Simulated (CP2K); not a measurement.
# ZnF (SMILES [F][Zn]) at GFN1-xTB

What is the vertical electron affinity of ZnF at GFN1-xTB? 

The results are computed with CP2K 2026.2.

2 further runs of the same task are left out: 2 set aside as unsound or not needed.

## 1. The molecule

ZnF: 2 atoms, total charge 0, spin state doublet. As SMILES, `[F][Zn]`. The shape comes from GFN2-xTB, which is rough for such elements, and wasn't checked as a minimum.

Bond lengths: F1–Zn2 1.804 Å.

## 2. Energy and gradient at GFN1-xTB

The input, gas.inp:

```
&FORCE_EVAL
  METHOD QS
  &DFT
    CHARGE 0
    MULTIPLICITY 2
    UKS T
    &QS
      METHOD XTB
      EPS_DEFAULT 1.0E-10
      &XTB
        GFN_TYPE 1
        CHECK_ATOMIC_CHARGES F
      &END XTB
    &END QS
    # no periodic images
    &POISSON
      PERIODIC NONE
      POISSON_SOLVER ANALYTIC
    &END POISSON
    # self-consistent field
    &SCF
      SCF_GUESS ATOMIC
      EPS_SCF 1.0E-06
      MAX_SCF 30
      &OT ON
        MINIMIZER DIIS
        PRECONDITIONER FULL_ALL
      &END OT
      &OUTER_SCF
        EPS_SCF 1.0E-06
        MAX_SCF 5
      &END OUTER_SCF
    &END SCF
    &PRINT
      &MOMENTS
        PERIODIC F
        REFERENCE COM
        MAX_MOMENT 1
      &END MOMENTS
      &MO_CUBES
        NLUMO 3
        NHOMO -1
        WRITE_CUBE F
      &END MO_CUBES
      &HIRSHFELD OFF
      &END HIRSHFELD
    &END PRINT
  &END DFT
  &SUBSYS
    &CELL
      ABC [angstrom] 17.5 16.5 16.8
      PERIODIC NONE
    &END CELL
    &COORD
      UNIT bohr
      F     -1.4527648     0.4743402    -0.7559282
      Zn     1.4527648    -0.4743402     0.7559282
    &END COORD
    &TOPOLOGY
      &CENTER_COORDINATES
      &END CENTER_COORDINATES
    &END TOPOLOGY
  &END SUBSYS
  # extra output
  &PRINT
    &FORCES ON
    &END FORCES
  &END PRINT
&END FORCE_EVAL
&GLOBAL
  PROJECT gas
  RUN_TYPE ENERGY_FORCE
  PRINT_LEVEL MEDIUM
&END GLOBAL
```

Run with:

```bash
OMP_NUM_THREADS=1 cp2k.psmp gas.inp > gas.out
```

Log:

```text
CP2K| version string:                                       CP2K version 2026.2
[...]
 GLOBAL| Method name                                                        CP2K
[...]
 GLOBAL| Run type                                                   ENERGY_FORCE
[...]
                             - Atoms:                                          2
[...]
                             - Spherical basis functions:                      8
[...]
 Number of electrons:                                                          5
[...]
     1 OT DIIS     0.15E+00    0.0     0.11553171        -5.8396090172 -5.84E+00
[...]
    13 OT DIIS     0.15E+00    0.0     0.00000046        -5.9229930631 -1.38E-11
  *** SCF run converged in    13 steps ***
[...]
 TB_DIPOLE| Moment [Debye]          3.08769835      -1.00816006       1.60664565
 TB_DIPOLE| Derivative [a.u.]       0.00000000       0.00000000       0.00000000
[...]
 ENERGY| Total FORCE_EVAL ( QS ) energy [hartree]             -5.922993063136716
 FORCES| Atomic forces [hartree/bohr]
 FORCES|   Atom     x               y               z               |f|
 FORCES|      1 -3.10355613E-03  1.01333777E-03 -1.61489706E-03   3.64236278E-03
 FORCES|      2  3.10355613E-03 -1.01333777E-03  1.61489706E-03   3.64236278E-03
 FORCES| Sum    -2.60208521E-18  0.00000000E+00  0.00000000E+00
 FORCES| Total atomic force                                       2.60208521E-18
[...]
```

Run time: 0.87 s. Hardware: 1 thread of Arm Neoverse N1, shared host; peak memory 0.15 GiB.

## 3. The singlet anion

The input, gas.inp:

```
&GLOBAL
   PROJECT_NAME gas
   RUN_TYPE ENERGY_FORCE
   PRINT_LEVEL MEDIUM
&END GLOBAL

&FORCE_EVAL
   METHOD QUICKSTEP
   &DFT
      CHARGE -1
      &QS
         METHOD XTB
         EPS_DEFAULT 1.0E-10
         &XTB
            GFN_TYPE 1
            CHECK_ATOMIC_CHARGES F
         &END XTB
      &END QS
      &POISSON
         PERIODIC NONE
         POISSON_SOLVER ANALYTIC
      &END POISSON
      &SCF
         SCF_GUESS ATOMIC
         EPS_SCF 1.0E-06
         MAX_SCF 100
         &DIAGONALIZATION
            ALGORITHM STANDARD
         &END DIAGONALIZATION
         &MIXING
            METHOD DIRECT_P_MIXING
            ALPHA 0.4
         &END MIXING
      &END SCF
      &PRINT
         &MOMENTS
            PERIODIC F
            REFERENCE COM
            MAX_MOMENT 1
         &END MOMENTS
         &MO ON
            ENERGIES T
            OCCUPATION_NUMBERS T
            NDIGITS 6
            &EACH
               QS_SCF 0
            &END EACH
            ADD_LAST NUMERIC
         &END MO
         &HIRSHFELD OFF
         &END HIRSHFELD
      &END PRINT
   &END DFT
   &SUBSYS
      &CELL
         ABC 17.5 16.5 16.8
         PERIODIC NONE
      &END CELL
      &COORD
         UNIT bohr
         F     -1.4527648     0.4743402    -0.7559282
         Zn     1.4527648    -0.4743402     0.7559282
      &END COORD
      &TOPOLOGY
         &CENTER_COORDINATES
         &END CENTER_COORDINATES
      &END TOPOLOGY
   &END SUBSYS
   &PRINT
      &FORCES ON
      &END FORCES
   &END PRINT
&END FORCE_EVAL
```

Run with:

```bash
OMP_NUM_THREADS=1 cp2k.psmp -i gas.inp > gas.out 2>&1
```

Log:

```text
CP2K| version string:                                       CP2K version 2026.2
[...]
 GLOBAL| Method name                                                        CP2K
[...]
 GLOBAL| Run type                                                   ENERGY_FORCE
[...]
                             - Atoms:                                          2
[...]
                             - Spherical basis functions:                      8
[...]
 Number of electrons:                                                         10
[...]
     1 P_Mix/Diag. 0.40E+00    0.0     0.34853239        -6.1339902462 -6.13E+00
[...]
     9 DIIS/Diag.  0.26E-09    0.0     6.9068E-11        -6.1761999854 -9.77E-09
  *** SCF run converged in     9 steps ***
[...]
 TB_DIPOLE| Moment [Debye]          2.67904901      -0.87473254       1.39401002
 TB_DIPOLE| Derivative [a.u.]       0.00000000       0.00000000       0.00000000
[...]
 ENERGY| Total FORCE_EVAL ( QS ) energy [hartree]             -6.176199985423113
 FORCES| Atomic forces [hartree/bohr]
 FORCES|   Atom     x               y               z               |f|
 FORCES|      1 -4.30690210E-02  1.40624057E-02 -2.24104325E-02   5.05462096E-02
 FORCES|      2  4.30690210E-02 -1.40624057E-02  2.24104325E-02   5.05462096E-02
 FORCES| Sum     6.93889390E-18  0.00000000E+00  0.00000000E+00
 FORCES| Total atomic force                                       6.93889390E-18
[...]
```

Wall time 0.53 s (1 thread of Arm Neoverse N1, shared host); peak memory 0.15 GiB.

## 4. Results

Level: GFN1-xTB.

| quantity | value |
| --- | --- |
| doublet ZnF: total energy | -5.92299 Eh |
| doublet ZnF: dipole moment (from atomic charges alone) | 3.62 D |
| doublet ZnF: HOMO energy (highest over α and β) | -10.41 eV |
| doublet ZnF: dispersion energy | -0.39 kJ/mol |
| doublet ZnF: largest force on an atom | 0.187 eV/Å |
| singlet anion: total energy | -6.17620 Eh |
| singlet anion: HOMO energy | -3.84 eV |
| singlet anion: dispersion energy | -0.39 kJ/mol |
| singlet anion: largest force on an atom | 2.599 eV/Å |
| vertical electron affinity (to the singlet anion) | 6.890 eV |

**Reading.** At fixed nuclei the extra electron is bound by 6.89 eV (159 kcal/mol). A minimal valence basis can't be trusted even for the sign of an electron affinity. No empirical shift is applied, and without it xTB methods put this difference several eV too high. The dipole (doublet ZnF) comes from point charges on the atoms alone, without atomic dipoles, so it is partial.
